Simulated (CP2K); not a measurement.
**A CP2K job on BHBrO (SMILES O[B]Br)**

Aim: energy and gradient of BHBrO.

The results are computed with CP2K 2026.2.

6 further runs of the same task are left out: 1 that didn't finish, 5 set aside as unsound or not needed.

**1. The system as given**

The species is BHBrO (4 atoms), meant as a doublet with charge 0. As SMILES, `O[B]Br`. Geometry: relaxed at GFN2-xTB.

Bond lengths: O1–B2 1.301 Å, B2–Br3 1.926 Å, O1–H4 0.967 Å. Angles: O1–B2–Br3 123.8°, B2–O1–H4 126.6°.

**2. The job**

molecule.inp

```
&GLOBAL
  PROJECT_NAME molecule
  RUN_TYPE ENERGY_FORCE
  PRINT_LEVEL MEDIUM
&END GLOBAL

&FORCE_EVAL
  METHOD QS
  &DFT
    MULTIPLICITY 2
    UKS T
    # Quickstep
    &QS
      METHOD PM6
      EPS_DEFAULT 1.0E-10
      &SE
        &COULOMB
          CUTOFF [angstrom] 50
          RC_RANGE [angstrom] 0
        &END COULOMB
        &EXCHANGE
          CUTOFF [angstrom] 50
          RC_RANGE [angstrom] 0
        &END EXCHANGE
      &END SE
    &END QS
    # isolated system
    &POISSON
      PERIODIC NONE
      POISSON_SOLVER ANALYTIC
    &END POISSON
    # self-consistent field
    &SCF
      SCF_GUESS CORE
      EPS_SCF 1.0E-06
      MAX_SCF 25
      &OT
        MINIMIZER DIIS
        PRECONDITIONER FULL_KINETIC
        STEPSIZE 0.05
      &END OT
      &OUTER_SCF
        EPS_SCF 1.0E-06
        MAX_SCF 2
      &END OUTER_SCF
    &END SCF
    &PRINT
      &MOMENTS
        PERIODIC F
        REFERENCE COM
        MAX_MOMENT 1
      &END MOMENTS
      &MO_CUBES
        NLUMO 5
        NHOMO -1
        WRITE_CUBE F
      &END MO_CUBES
      &HIRSHFELD OFF
      &END HIRSHFELD
    &END PRINT
  &END DFT
  # structure
  &SUBSYS
    # vacuum box
    &CELL
      ABC 17.3 18.6 17.7
      PERIODIC NONE
    &END CELL
    &COORD
      O      8.090305     9.957400     7.997715
      B      7.997395     8.763200     8.506605
      Br     9.302605     8.005080     9.702285
      H      8.801035    10.594920     8.149935
    &END COORD
  &END SUBSYS
  &PRINT
    &FORCES ON
    &END FORCES
  &END PRINT
&END FORCE_EVAL
```

On the command line:

```sh
$ OMP_NUM_THREADS=1 cp2k.psmp -i molecule.inp -o molecule.out
```

Log:

```text
CP2K| version string:                                       CP2K version 2026.2
 CP2K| Input file name                                              molecule.inp

 GLOBAL| Basis set file name                                           BASIS_SET
 GLOBAL| Potential file name                                           POTENTIAL
 GLOBAL| Coordinate file name                                      __STD_INPUT__
 GLOBAL| Method name                                                        CP2K
 GLOBAL| Project name                                                   molecule
 GLOBAL| Run type                                                   ENERGY_FORCE
 GLOBAL| FFT library                                                       FFTW3
 GLOBAL| Diagonalization library                                       ScaLAPACK
 GLOBAL| Global print level                                               MEDIUM
 GLOBAL| Total number of message passing processes                             1
 GLOBAL| Number of threads for this process                                    1
 GLOBAL| CPU model name                                                  UNKNOWN

[... 173 lines left out ...]
  Step     Update method      Time    Convergence         Total energy    Change
[... 2 lines left out ...]
 *******************************************************************************
 *   ___                                                                       *
 *  /   \                                                                      *
 * [ABORT]                                                                     *
 *  \___/          Full_kinetic not available for semi-empirical methods       *
 *    |                                                                        *
 *  O/|                                                                        *
 * /| |                                                                        *
 * / \                                                    preconditioner.F:354 *
 *******************************************************************************

 ===== Routine Calling Stack =====

            6 prepare_preconditioner
            5 init_scf_loop
            4 scf_env_do_scf
            3 qs_energies
            2 qs_forces
            1 CP2K

Program received signal SIGABRT: Process abort signal.

Backtrace for this error:
#0  0x470be83df957 in ???
#1  0x470c08c94cac in __pthread_kill_implementation
#2  0x470c08c3bfb7 in raise
#3  0x470c08c25d37 in abort
#4  0x470be8ab2d83 in ???
#5  0x470be8ab4297 in ???
#6  0x470be8ab4497 in ???
#7  0x470bea89b623 in ???
#8  0x470be99871e3 in ???
#9  0x470be998803f in ???
#10  0x470be9993c7b in ???
#11  0x470be980555b in ???
#12  0x470be8694d13 in ???
#13  0x470be848a0cf in ???
#14  0x470be8d6745f in ???
#15  0x470be8d69d0b in ???
#16  0x470be8480db3 in ???
#17  0x470be847ef13 in ???
#18  0x470c08c26573 in __libc_start_call_main
#19  0x470c08c26657 in __libc_start_main_impl
#20  0x470be847f06f in ???
#21  0xffffffffffffffff in ???
```

Wall time 0.24 s (1 thread of Arm Neoverse V1, shared host).

**3. Reading the log**

The program stopped with an error.

The telling line is `\___/          Full_kinetic not available for semi-empirical methods`. As typed, the program can't run this.
